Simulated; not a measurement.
# ZrMnC2: from a guess to a relaxed structure, part 2 of 4

Where does this trial cell of ZrMnC2 go when cell and atoms are let free?

DFT PBE, scalar-relativistic, plane waves, PAW.

## 3. Coarse relaxation

Edit input.yaml of step 2 so:

```diff
@@ -26 +26,6 @@
   spin_polarized: true
+relax:
+  adjacent_minimum: "off"
+  f_tol: 0.04
+  max_steps: 70
+  cell: { stress_tol: 0.4 }
```

The run is started by

```console
$ dft run input.yaml --threads 1 --pin off --max-ram 2560MiB --backend cpu --events-out ev --progress --plain --runs-dir out
```

Log:

```text
Warning: RAYON_NUM_THREADS=1 ignored (pool sized by the plan → 1); use --threads N
Engine: dft, x86_64-unknown-linux-gnu
Pseudopotentials: kind: paw
Pseudopotential: Zr, paw, valence charge 12, recommended cutoff 420 eV (normal), Zr.paw
Pseudopotential: Mn, paw, valence charge 15, recommended cutoff 420 eV (normal), Mn.paw
Pseudopotential: C, paw, valence charge 4, recommended cutoff 420 eV (normal), C.paw
Functional definition: PBE
  parameter kappa = 0.804
  parameter beta = 0.06672455060314922
  exchange = pbe_x(kappa = kappa, mu = beta*pi^2/3)
  correlation = pbe_c(beta = beta)
Crystal: 4 atoms, lattice volume = 53.938 Å³
Basis set: ecut = 420 eV, 1073 PW (Γ), exchange–correlation on 48×48×72 points (8 copies of the dense FFT grid, shifted against one another)
Bands: 24, of which v1, the nominal top of the filled ones, is band 18 counted from 1 (17 counted from 0)
Symmetry: 16 space group operations
Space group: P4/mmm (ITA 123), of the structure as read, at distance tolerance 3.8e-5 Å
Magnetic group: BNS 123.339 (UNI 999), of the structure as read, at distance tolerance 3.8e-5 Å
k-points: 30 of 144
Non-local potential: Zr, projectors of the file, l = 0: 3, l = 1: 2, l = 2: 2, l = 3: 2
Non-local potential: Mn, projectors of the file, l = 0: 3, l = 1: 2, l = 2: 3, l = 3: 1
Non-local potential: C, projectors of the file, l = 0: 2, l = 1: 2, l = 2: 1
PAW form: soft (Blöchl's): semilocal exchange-correlation on the pseudo side does not see the compensation charge
PAW one-centre angular grid: Zr, 590 points (default); XC on 64 Gauss nodes
PAW one-centre angular grid: Mn, 590 points (default); XC on 64 Gauss nodes
PAW one-centre angular grid: C, 110 points (default); XC on 64 Gauss nodes
Initial density: superposition of atomic densities (chi_scale 0.1, normalization cell, long waves kept (reshape's long-wave potential 0.02 eV rms))
Starting moments: Σ|m| = 4 μB on 1 of 4 sites
Initial wavefunctions: pseudopotential atomic-orbital guess
Functional: x = pbe(κ = 0.804, μ = 0.2195149727645171), c = pbe(β = 0.06672455060314922)
SCF iter   1: F=—  HF=-8581.881429 eV  |F-HF|=—  |Δ(HF+E_count)|=         —  Δρ=5.33e-2 (↑5.33e-2 ↓4.93e-2)  dr2=7.65e0  dr2_m=3.78e-1  M=3.041 μB ∫|m|=3.648 μB  β_m=0.30  ethr=3.10e-3  ⟨swp⟩=4.1  Hψ=5106  notcnv=0
preconditioner: auto → Kerker (q_TF=auto, 2.539 Å⁻¹)  [metal: Δε(μ)=0.035 eV  Ē_g=6.475 eV  σ=0.100 eV  W_gap=0.20  n_scr=16 (ndim 8)  ℏωp=22.0 eV  f_vac=0.000  D(μ)=1.29/eV (n_scr^D=6)]
spin=Collinear: Kerker preconditioning applied to the charge; magnetization (m = ρ↑ − ρ↓) channel mixes plain (no charge-response kernel on spin).
SCF iter   2: F=—  HF=-8581.083987 eV  |F-HF|=—  |Δ(HF+E_count)|=   7.97e-1  Δρ=4.03e-2 (↑4.03e-2 ↓3.48e-2)  dr2=2.79e0  dr2_m=3.66e-1  M=3.017 μB ∫|m|=3.702 μB  β_m=0.30  ethr=3.10e-3  ⟨swp⟩=2.1  Hψ=2374  notcnv=0  defer=82
SCF iter   3: F=—  HF=-8580.704811 eV  |F-HF|=—  |Δ(HF+E_count)|=   3.79e-1  Δρ=3.09e-2 (↑2.46e-2 ↓3.09e-2)  dr2=4.79e-1  dr2_m=2.97e-1  M=3.064 μB ∫|m|=3.734 μB  β_m=0.30  ethr=3.10e-3  ⟨swp⟩=2.0  Hψ=2214  notcnv=0  defer=82
SCF iter   4: F=—  HF=-8580.670343 eV  |F-HF|=—  |Δ(HF+E_count)|=   3.45e-2  Δρ=2.26e-2 (↑2.26e-2 ↓2.09e-2)  dr2=1.65e-1  dr2_m=2.03e-1  M=3.037 μB ∫|m|=3.721 μB  β_m=0.30  ethr=1.37e-3  ⟨swp⟩=2.1  Hψ=2182  notcnv=0  defer=83
Mixer restart at iter 4: flushing history
spin-set hold released at iteration 4 (the charge has settled, or the pull on large starting moments outlasts its swing): the magnetisation degrees of freedom join the quasi-Newton model from the next iteration; the mixer history was flushed
SCF iter   5: F=—  HF=-8580.690020 eV  |F-HF|=—  |Δ(HF+E_count)|=   1.97e-2  Δρ=1.86e-2 (↑1.50e-2 ↓1.86e-2)  dr2=8.25e-2  dr2_m=1.27e-1  M=3.004 μB ∫|m|=3.696 μB  β_m=0.65  ethr=4.73e-4  ⟨swp⟩=1.9  Hψ=1665  notcnv=0  defer=83
SCF iter   6: F=—  HF=-8580.765566 eV  |F-HF|=—  |Δ(HF+E_count)|=   7.55e-2  Δρ=1.97e-2 (↑1.97e-2 ↓8.44e-3)  dr2=4.09e-1  dr2_m=2.08e-2  M=2.989 μB ∫|m|=3.666 μB  β_m=0.54  ethr=2.36e-4  ⟨swp⟩=2.1  Hψ=2638  notcnv=0  defer=83
SCF iter   7: F=—  HF=-8580.726504 eV  |F-HF|=—  |Δ(HF+E_count)|=   3.91e-2  Δρ=2.89e-3 (↑1.30e-3 ↓2.89e-3)  dr2=8.17e-3  dr2_m=1.09e-3  M=2.943 μB ∫|m|=3.610 μB  β_m=0.52  ethr=2.36e-4  ⟨swp⟩=2.1  Hψ=2789  notcnv=0  defer=86
SCF iter   8: F=—  HF=-8580.726423 eV  |F-HF|=—  |Δ(HF+E_count)|=   8.04e-5  Δρ=1.03e-3 (↑1.03e-3 ↓1.01e-3)  dr2=3.67e-4  dr2_m=4.14e-4  M=2.949 μB ∫|m|=3.609 μB  β_m=0.76  ethr=2.33e-5  ⟨swp⟩=1.6  Hψ=1614  notcnv=0  defer=83
SCF iter   9: F=—  HF=-8580.727066 eV  |F-HF|=—  |Δ(HF+E_count)|=   6.42e-4  Δρ=3.85e-4 (↑3.85e-4 ↓1.65e-4)  dr2=5.77e-5  dr2_m=2.57e-5  M=2.958 μB ∫|m|=3.603 μB  β_m=0.87  ethr=1.05e-6  ⟨swp⟩=2.0  Hψ=1997  notcnv=0  defer=83
SCF iter  10: F=—  HF=-8580.727070 eV  |F-HF|=—  |Δ(HF+E_count)|=   4.21e-6  Δρ=7.53e-5 (↑7.37e-5 ↓7.53e-5)  dr2=1.47e-5  dr2_m=9.14e-7  M=2.958 μB ∫|m|=3.600 μB  β_m=0.87  ethr=1.65e-7  ⟨swp⟩=2.0  Hψ=1915  notcnv=0  defer=83
SCF iter  11: F=—  HF=-8580.727070 eV  |F-HF|=—  |Δ(HF+E_count)|=   4.21e-7  Δρ=5.89e-5 (↑4.78e-5 ↓5.89e-5)  dr2=8.99e-6  dr2_m=1.61e-7  M=2.958 μB ∫|m|=3.600 μB  β_m=0.94  ethr=4.19e-8  ⟨swp⟩=1.5  Hψ=1552  notcnv=0  defer=83
SCF iter  12: F=-8580.727070 eV  HF=-8580.727070 eV  |F-HF|=6.85e-8  |Δ(HF+E_count)|=   6.23e-7  Δρ=8.28e-6 (↑8.28e-6 ↓4.37e-6)  dr2=8.08e-8  dr2_m=1.03e-8  M=2.959 μB ∫|m|=3.600 μB  ethr=2.86e-10  ⟨swp⟩=7.3  Hψ=6251  notcnv=0
SCF 1 converged in 12 iterations: F = -8580.727070 eV  dr2 = 8.08e-8
relax step   1: F+E_penalty+E_count = -8580.72706959 eV  Δ(F+E_penalty+E_count) = +0.000e0 eV  max|allowed force component| = 1.264e-28 eV/Å  Δτ_max = 0.0000 Å  P = -6.944 GPa  Ω = 53.938 Å³  (12 SCF iters, dr2 threshold 1.00e-7 eV, accepted)
Crystal: 4 atoms, lattice volume = 53.200 Å³
Basis set: ecut = 420 eV, 1043 PW (Γ), exchange–correlation on 48×48×72 points (8 copies of the dense FFT grid, shifted against one another)
Initial density: handed on by an earlier stage of this run
Starting moments: Σ|m| = 4 μB on 1 of 4 sites; this step starts from the density that it was given
Initial wavefunctions: those handed on with the density
iter 1 solved again at ethr=1.01e-3 eV; its pass at ethr=3.10e-3 eV (dr2=3.54e-1 eV) is discarded
SCF iter   1: F=—  HF=-8581.073789 eV  |F-HF|=—  |Δ(HF+E_count)|=         —  Δρ=1.12e-2 (↑1.12e-2 ↓1.05e-2)  dr2=3.53e-1  dr2_m=8.88e-3  M=2.883 μB ∫|m|=3.576 μB  β_m=0.30  ethr=1.01e-3  ⟨swp⟩=1.0  Hψ=9305  notcnv=0
preconditioner: auto → Kerker (q_TF=auto, 2.544 Å⁻¹)  [metal: Δε(μ)=0.048 eV  Ē_g=6.406 eV  σ=0.100 eV  W_gap=0.26  n_scr=16 (ndim 8)  ℏωp=22.2 eV  f_vac=0.000  D(μ)=1.34/eV (n_scr^D=6)]
spin=Collinear: Kerker preconditioning applied to the charge; magnetization (m = ρ↑ − ρ↓) channel mixes plain (no charge-response kernel on spin).
SCF iter   2: F=—  HF=-8581.042264 eV  |F-HF|=—  |Δ(HF+E_count)|=   3.15e-2  Δρ=6.36e-3 (↑4.48e-3 ↓6.36e-3)  dr2=5.69e-2  dr2_m=3.99e-3  M=2.867 μB ∫|m|=3.533 μB  β_m=0.32  ethr=1.01e-3  ⟨swp⟩=2.2  Hψ=1876  notcnv=0  defer=1
SCF iter   3: F=—  HF=-8581.035188 eV  |F-HF|=—  |Δ(HF+E_count)|=   7.08e-3  Δρ=3.93e-3 (↑3.48e-3 ↓3.93e-3)  dr2=3.03e-2  dr2_m=2.67e-3  M=2.851 μB ∫|m|=3.534 μB  β_m=0.41  ethr=1.63e-4  ⟨swp⟩=2.0  Hψ=2249  notcnv=0  defer=26
SCF iter   4: F=—  HF=-8581.031214 eV  |F-HF|=—  |Δ(HF+E_count)|=   3.97e-3  Δρ=2.04e-3 (↑1.41e-3 ↓2.04e-3)  dr2=4.25e-3  dr2_m=6.10e-4  M=2.834 μB ∫|m|=3.507 μB  β_m=0.60  ethr=8.67e-5  ⟨swp⟩=1.9  Hψ=1673  notcnv=0  defer=26
SCF iter   5: F=—  HF=-8581.030346 eV  |F-HF|=—  |Δ(HF+E_count)|=   8.68e-4  Δρ=4.82e-4 (↑4.36e-4 ↓4.82e-4)  dr2=1.74e-4  dr2_m=5.75e-5  M=2.825 μB ∫|m|=3.492 μB  β_m=0.69  ethr=1.21e-5  ⟨swp⟩=2.2  Hψ=2234  notcnv=0  defer=26
SCF iter   6: F=—  HF=-8581.030370 eV  |F-HF|=—  |Δ(HF+E_count)|=   2.35e-5  Δρ=2.08e-4 (↑1.73e-4 ↓2.08e-4)  dr2=1.58e-5  dr2_m=1.17e-5  M=2.825 μB ∫|m|=3.488 μB  β_m=0.84  ethr=4.98e-7  ⟨swp⟩=2.1  Hψ=2090  notcnv=0  defer=28
SCF iter   7: F=—  HF=-8581.030387 eV  |F-HF|=—  |Δ(HF+E_count)|=   1.73e-5  Δρ=6.44e-5 (↑6.44e-5 ↓4.57e-5)  dr2=1.24e-6  dr2_m=1.17e-6  M=2.826 μB ∫|m|=3.485 μB  β_m=0.92  ethr=4.53e-8  ⟨swp⟩=2.3  Hψ=2140  notcnv=0  defer=28
iter 8 did not close the SCF: its close was put off until two iterations running show no level that it waits for move by more than its bar (scf_convergence_deferred on its scf_iter line)
SCF iter   8: F=-8581.030388 eV  HF=-8581.030389 eV  |F-HF|=2.06e-7  |Δ(HF+E_count)|=   1.38e-6  Δρ=2.27e-5 (↑2.27e-5 ↓1.39e-5)  dr2=2.77e-7  dr2_m=1.10e-7  M=2.826 μB ∫|m|=3.483 μB  β_m=0.96  ethr=1.14e-9  ⟨swp⟩=7.7  Hψ=6517  notcnv=0
iter 9 did not close the SCF: its close was put off until two iterations running show no level that it waits for move by more than its bar (scf_convergence_deferred on its scf_iter line)
SCF iter   9: F=-8581.030388 eV  HF=-8581.030389 eV  |F-HF|=3.17e-7  |Δ(HF+E_count)|=   6.54e-8  Δρ=1.86e-5 (↑7.55e-6 ↓1.86e-5)  dr2=3.59e-7  dr2_m=2.10e-8  M=2.826 μB ∫|m|=3.483 μB  β_m=0.98  ethr=7.90e-10  ⟨swp⟩=3.0  Hψ=5499  notcnv=0
SCF iter  10: F=-8581.030389 eV  HF=-8581.030389 eV  |F-HF|=6.44e-9  |Δ(HF+E_count)|=   1.89e-8  Δρ=2.49e-6 (↑1.23e-6 ↓2.49e-6)  dr2=6.94e-9  dr2_m=7.03e-10  M=2.826 μB ∫|m|=3.483 μB  ethr=7.90e-10  ⟨swp⟩=2.6  Hψ=4348  notcnv=0
SCF 2 converged in 10 iterations: F = -8581.030389 eV  dr2 = 6.94e-9
relax step   2: F+E_penalty+E_count = -8581.03038869 eV  Δ(F+E_penalty+E_count) = -3.033e-1 eV  max|allowed force component| = 2.712e-30 eV/Å  Δτ_max = 0.0000 Å  P = +0.764 GPa  Ω = 53.200 Å³  energy of the carried Pulay correction = +1.347e-3 eV  (10 SCF iters, dr2 threshold 4.00e-7 eV, accepted)
Crystal: 4 atoms, lattice volume = 54.898 Å³
Basis set: ecut = 420 eV, 1067 PW (Γ), exchange–correlation on 48×48×72 points (8 copies of the dense FFT grid, shifted against one another)
iter 1 solved again at ethr=5.60e-5 eV; its pass at ethr=3.10e-3 eV (dr2=1.96e-2 eV) is discarded
SCF iter   1: F=—  HF=-8581.072827 eV  |F-HF|=—  |Δ(HF+E_count)|=         —  Δρ=3.90e-3 (↑2.67e-3 ↓3.90e-3)  dr2=1.96e-2  dr2_m=2.83e-3  M=2.795 μB ∫|m|=3.506 μB  β_m=0.30  ethr=5.60e-5  ⟨swp⟩=1.5  Hψ=9407  notcnv=0
preconditioner: auto → Kerker (q_TF=auto, 2.531 Å⁻¹)  [metal: Δε(μ)=0.029 eV  Ē_g=6.276 eV  σ=0.100 eV  W_gap=0.16  n_scr=16 (ndim 8)  ℏωp=21.8 eV  f_vac=0.000  D(μ)=1.29/eV (n_scr^D=6)]
spin=Collinear: Kerker preconditioning applied to the charge; magnetization (m = ρ↑ − ρ↓) channel mixes plain (no charge-response kernel on spin).
SCF iter   2: F=—  HF=-8581.072208 eV  |F-HF|=—  |Δ(HF+E_count)|=   6.19e-4  Δρ=2.63e-3 (↑2.26e-3 ↓2.63e-3)  dr2=8.68e-3  dr2_m=1.53e-3  M=2.800 μB ∫|m|=3.501 μB  β_m=0.57  ethr=5.59e-5  ⟨swp⟩=1.0  Hψ=1441  notcnv=0
SCF iter   3: F=—  HF=-8581.073371 eV  |F-HF|=—  |Δ(HF+E_count)|=   1.16e-3  Δρ=2.57e-3 (↑2.23e-3 ↓2.57e-3)  dr2=1.26e-2  dr2_m=1.67e-4  M=2.799 μB ∫|m|=3.502 μB  β_m=0.45  ethr=2.48e-5  ⟨swp⟩=2.1  Hψ=2500  notcnv=0
SCF iter   4: F=—  HF=-8581.072114 eV  |F-HF|=—  |Δ(HF+E_count)|=   1.26e-3  Δρ=5.01e-4 (↑4.63e-4 ↓5.01e-4)  dr2=3.74e-4  dr2_m=2.45e-5  M=2.803 μB ∫|m|=3.495 μB  β_m=0.61  ethr=2.48e-5  ⟨swp⟩=2.0  Hψ=2001  notcnv=0
SCF iter   5: F=—  HF=-8581.072072 eV  |F-HF|=—  |Δ(HF+E_count)|=   4.22e-5  Δρ=1.94e-4 (↑1.38e-4 ↓1.94e-4)  dr2=3.96e-5  dr2_m=2.89e-6  M=2.802 μB ∫|m|=3.494 μB  β_m=0.70  ethr=1.07e-6  ⟨swp⟩=2.1  Hψ=2123  notcnv=0
SCF iter   6: F=—  HF=-8581.072077 eV  |F-HF|=—  |Δ(HF+E_count)|=   5.35e-6  Δρ=6.89e-5 (↑6.89e-5 ↓6.73e-5)  dr2=4.85e-6  dr2_m=9.03e-7  M=2.802 μB ∫|m|=3.494 μB  β_m=0.84  ethr=1.13e-7  ⟨swp⟩=2.2  Hψ=2094  notcnv=0
SCF iter   7: F=-8581.072080 eV  HF=-8581.072080 eV  |F-HF|=5.63e-8  |Δ(HF+E_count)|=   3.06e-6  Δρ=1.63e-5 (↑1.63e-5 ↓1.47e-5)  dr2=1.63e-7  dr2_m=6.62e-8  M=2.802 μB ∫|m|=3.493 μB  ethr=1.14e-9  ⟨swp⟩=4.1  Hψ=7036  notcnv=0
SCF 3 converged in 7 iterations: F = -8581.072080 eV  dr2 = 1.63e-7
relax step   3: F+E_penalty+E_count = -8581.07208012 eV  Δ(F+E_penalty+E_count) = -4.169e-2 eV  max|allowed force component| = 2.100e-29 eV/Å  Δτ_max = 0.0000 Å  P = -0.457 GPa  Ω = 54.898 Å³  energy of the carried Pulay correction = -3.904e-4 eV  (7 SCF iters, dr2 threshold 4.00e-7 eV, accepted)
[... 13 lines left out ...]
relax step   4: F+E_penalty+E_count = -8581.07596087 eV  Δ(F+E_penalty+E_count) = -3.881e-3 eV  max|allowed force component| = 3.163e-29 eV/Å  Δτ_max = 0.0000 Å  P = +0.109 GPa  Ω = 55.428 Å³  energy of the carried Pulay correction = -8.541e-4 eV  (7 SCF iters, dr2 threshold 4.00e-7 eV, accepted)
[... 13 lines left out ...]
relax step   5: F+E_penalty+E_count = -8581.08528052 eV  Δ(F+E_penalty+E_count) = -9.320e-3 eV  max|allowed force component| = 4.659e-30 eV/Å  Δτ_max = 0.0000 Å  P = +0.328 GPa  Ω = 55.428 Å³  stress off target by 4.50e-1 GPa  SCF on the basis re-selected at this cell (its energy is not comparable with the rows above)  (7 SCF iters)
[... 13 lines left out ...]
relax step   6: F+E_penalty+E_count = -8581.08540987 eV  Δ(F+E_penalty+E_count) = -1.294e-4 eV  max|allowed force component| = 1.061e-29 eV/Å  Δτ_max = 0.0000 Å  P = +0.041 GPa  Ω = 55.700 Å³  energy of the carried Pulay correction = -3.344e-4 eV  (6 SCF iters, dr2 threshold 4.00e-7 eV, accepted)
iter 1 solved again at ethr=2.42e-8 eV; its pass at ethr=3.10e-3 eV (dr2=8.47e-6 eV) is discarded
SCF iter   1: F=—  HF=-8581.085699 eV  |F-HF|=—  |Δ(HF+E_count)|=         —  Δρ=1.59e-5 (↑1.08e-5 ↓1.59e-5)  dr2=9.75e-8  dr2_m=2.70e-8  M=2.760 μB ∫|m|=3.495 μB  β_m=0.30  ethr=2.42e-8  ⟨swp⟩=3.2  Hψ=9632  notcnv=0
preconditioner: auto → Kerker (q_TF=auto, 2.525 Å⁻¹)  [metal: Δε(μ)=0.084 eV  Ē_g=6.246 eV  σ=0.100 eV  W_gap=0.41  n_scr=16 (ndim 8)  ℏωp=21.7 eV  f_vac=0.000  D(μ)=1.44/eV (n_scr^D=8)]
spin=Collinear: Kerker preconditioning applied to the charge; magnetization (m = ρ↑ − ρ↓) channel mixes plain (no charge-response kernel on spin).
SCF iter   2: F=—  HF=-8581.085699 eV  |F-HF|=—  |Δ(HF+E_count)|=   6.43e-7  Δρ=1.12e-5 (↑1.12e-5 ↓1.02e-5)  dr2=5.91e-8  dr2_m=1.86e-8  M=2.760 μB ∫|m|=3.495 μB  β_m=0.47  ethr=2.79e-10  ⟨swp⟩=2.1  Hψ=1877  notcnv=0
SCF iter   3: F=—  HF=-8581.085699 eV  |F-HF|=—  |Δ(HF+E_count)|=   1.28e-7  Δρ=7.27e-6 (↑5.65e-6 ↓7.27e-6)  dr2=1.81e-8  dr2_m=8.58e-9  M=2.760 μB ∫|m|=3.495 μB  β_m=0.74  ethr=1.69e-10  ⟨swp⟩=1.4  Hψ=1552  notcnv=0
SCF iter   4: F=—  HF=-8581.085700 eV  |F-HF|=—  |Δ(HF+E_count)|=   6.94e-8  Δρ=2.25e-6 (↑1.11e-6 ↓2.25e-6)  dr2=4.87e-9  dr2_m=5.93e-10  M=2.760 μB ∫|m|=3.495 μB  β_m=0.79  ethr=5.18e-11  ⟨swp⟩=2.0  Hψ=1966  notcnv=0
SCF iter   5: F=-8581.085700 eV  HF=-8581.085700 eV  |F-HF|=2.04e-9  |Δ(HF+E_count)|=  6.86e-10  Δρ=1.34e-6 (↑6.22e-7 ↓1.34e-6)  dr2=2.53e-9  dr2_m=9.72e-11  M=2.760 μB ∫|m|=3.495 μB  ethr=7.31e-12  ⟨swp⟩=3.4  Hψ=3802  notcnv=0
SCF 7 converged in 5 iterations: F = -8581.085700 eV  dr2 = 2.53e-9
relax step   7: F+E_penalty+E_count = -8581.08569953 eV  Δ(F+E_penalty+E_count) = -2.897e-4 eV  max|allowed force component| = 2.391e-30 eV/Å  Δτ_max = 0.0000 Å  P = +0.040 GPa  Ω = 55.700 Å³  stress off target by 1.27e-1 GPa  SCF on the basis re-selected at this cell (its energy is not comparable with the rows above)  (5 SCF iters)
basis re-selected at this cell: Δ(F+E_penalty+E_count) = -2.897e-4 eV, ΔP = -0.001 GPa vs the last step (what re-selecting the basis moved, of the pressure what is left beyond the Pulay correction that the steps carried, after the strain that the cell walked since its last selection, with what the two solves' SCF thresholds leave and, on support functions, any second-order correction that the steps lacked; it is no measure of the basis error at this ecutwfc). This SCF's stress stands 1.27e-1 GPa from its target on what of the cell is left free (relax.cell.stress_tol is 4.00e-1 GPa) and its largest allowed force component is 2.39e-30 eV/Å (relax.f_tol is 4.00e-2 eV/Å): within both
SCF converged after 5 iterations
Magnetization: 2.7603 μB (18.8801 up, 16.1199 down)
Absolute magnetization: 3.4962 μB (∫|ρ↑−ρ↓|, with the PAW one-centre terms)
Spin contamination: 0.2344 ħ² per cell (⟨S²⟩ above its minimum at these occupations)
Per-site moments (μB) at R_I (Å): [(-0.019112754159655784, 0.8945132241063591), (2.6781248600957506, 0.8945132241063591), (-0.2564512940518273, 0.8945132241063591), (0.08977500038804716, 0.8945132241063591)]
Free energy (F): -8581.085700 eV
Harris-Foulkes:  -8581.085700 eV  (|F-HF|=2.04e-9)
Internal energy: -8581.078496 eV  (E = F + TS)
E sigma→0 (E₀):  -8581.082098 eV
Entropy (-TS):   -0.007203 eV (-1.801 meV/atom)
Fermi energy:    11.261363 eV
--- Per-component energies (eV) ---
  E_band       = -372.400673
  E_kinetic    = 806.640168
  E_local      = -3184.341382  (includes V_loc(G=0)·N_el)
  E_nonlocal   = 377.355904
  E_hartree    = 1235.903261
  E_xc         = -369.046038
  E_vxc        = -452.204832  (∫ρ·V_xc dr)
  E_paw        = -4451.817997  (= ΣΔE_a)
  E_vpaw       = -391.659919  (= ΣTr[D̂ρ^β])
  E_aug_tail   = 0.000024  (compensation charges beyond the density's cutoff)
  E_ewald      = -2995.772436
  E_smearing   = -0.007203  (= −TS)
  E_closure    = 0.000000  (closes the sum)
  Σ components = -8581.085700   (vs F -8581.085700, Δ=0.00e0)
--- Forces (eV/Å), atoms counted from 1 ---
  atom   1  Zr     0.00000000     0.00000000     0.00000000
  atom   2  Mn     0.00000000     0.00000000     0.00000000
  atom   3  C     -0.00000000     0.00000000     0.00000000
  atom   4  C      0.00000000    -0.00000000     0.00000000
  max |Σ_I F_I| component: 3.20e-30 eV/Å
--- Stress (GPa, compression-positive) ---
       -0.003411      -0.000000      -0.000000
       -0.000000      -0.003411      -0.000000
       -0.000000      -0.000000       0.126985
  P = ⅓ Tr σ = 0.0401 GPa (0.401 kbar)
--- Band table (eV; the first three rows and the last of 60) ---
  k-point 0 ↑: bands = ["-69.4778", "-38.1989", "-38.1989", "-38.1923", "-36.3736", "-14.7615", "-14.0492", "-14.0492", "-0.1546", "1.3542", "7.6184", "8.2110", "8.5038", "9.4654", "9.4654", "9.9722", "10.7166", "11.7274", "11.7274", "12.8783", "12.9073", "12.9073", "13.8635", "15.2985"]
  k-point 1 ↑: bands = ["-69.4778", "-38.1989", "-38.1989", "-38.1927", "-36.3731", "-14.7642", "-14.0493", "-14.0493", "-0.0263", "1.1582", "7.9509", "8.2175", "8.6269", "9.4826", "9.4826", "9.9724", "10.7031", "11.7253", "11.7253", "11.9559", "12.8705", "12.8705", "14.2707", "15.3071"]
  k-point 2 ↑: bands = ["-69.4778", "-38.1989", "-38.1989", "-38.1931", "-36.3725", "-14.7669", "-14.0493", "-14.0493", "0.1571", "0.9106", "8.2241", "8.4153", "8.7047", "9.5001", "9.5001", "9.9726", "10.6897", "11.2092", "11.7227", "11.7227", "12.8348", "12.8348", "14.4012", "15.3150"]
  k-point 29 ↓: bands = ["-66.3010", "-36.2186", "-35.1886", "-35.1886", "-34.9718", "-14.8276", "-14.8276", "-14.6272", "1.5512", "1.7850", "8.2061", "8.2061", "10.9792", "10.9792", "11.3359", "11.8319", "11.9150", "12.2540", "12.2540", "12.5495", "12.5495", "13.3714", "13.5296", "14.0959"]
--- Relaxed structure (5 steps of the walk, 5 accepted, 2 SCFs on fresh bases) ---
  F+E_penalty+E_count = -8581.08569953 eV   max|allowed force component| = 2.391e-30 eV/Å   (the final SCF, on the basis selected at the relaxed cell)
  cell:  # Å, volume = 55.7002 Å³
    - [3.0667460200079923, 4.46250418602896e-34, 1.0387845392929148e-32]
    - [5.273868583488771e-34, 3.0667460200079923, 2.6115791543237665e-33]
    - [1.3089633745492117e-32, 4.366031073142849e-33, 5.922445322445145]
  atoms:
    - { symbol: Zr, position: [0.5, 0.5, 0.5] }
    - { symbol: Mn, position: [0.5, 0.5, -1.9450497801069927e-34] }
    - { symbol: C, position: [4.535483337702604e-33, 1.0968382178245727e-33, 1.9450497801069906e-34] }
    - { symbol: C, position: [-4.1725808649566684e-33, 1.0840770718791304e-33, 0.5] }
--- Löwdin populations: 4 sites ---
  site symbol       q [e]    m [muB]
     0     Zr     11.3167    -0.0671
     1     Mn     14.1778     3.0622
     2      C      4.7522    -0.3704
     3      C      4.6356     0.1316
  spilling = 0.003364 (of n_electrons = 35.000000)
```

Run time: 17 s. Hardware: 1 thread of AMD EPYC 9R14 (Zen 4), shared host; peak memory 0.47 GiB.

The steps of the relaxation:

| step | E - E(step 1) (eV/cell) | largest force component (eV/Å) | pressure (GPa) | volume (Å³) |
| --- | --- | --- | --- | --- |
| 1 | 0.0000 | 0.0000 | -6.94 | 53.94 |
| 2 | -0.3033 | 0.0000 | 0.76 | 53.20 |
| 3 | -0.3450 | 0.0000 | -0.46 | 54.90 |
| 4 | -0.3489 | 0.0000 | 0.11 | 55.43 |
| 5 | -0.3582 | 0.0000 | 0.33 | 55.43 |
| 6 | -0.3583 | 0.0000 | 0.04 | 55.70 |
| 7 | -0.3586 | 0.0000 | 0.04 | 55.70 |

Step 1 is the start. Steps 5, 7 each repeat the geometry before them on a plane-wave basis chosen anew, so the energy can jump there without any move.

|  | before | after | change |
| --- | --- | --- | --- |
| a (Å) | 3.183 | 3.067 | -3.7 % |
| b (Å) | 3.183 | 3.067 | -3.7 % |
| c (Å) | 5.322 | 5.922 | +11.3 % |
| volume (Å³/atom) | 13.48 | 13.93 | +3.3 % |
| shortest distance (Å) | 2.251 | 2.169 | -3.7 % |
| space group (0.01 Å) | P4/mmm | P4/mmm | same |

Forces and stress were held to the start's 16 operations: a distortion of lower symmetry was not tested.

Per atom:

```csv
atom,moment in the atom's sphere (μB),Löwdin electrons
Zr1,-0.02,11.32
Mn2,2.68,14.18
C3,-0.26,4.75
C4,0.09,4.64
```

[end of part 2 of 4]
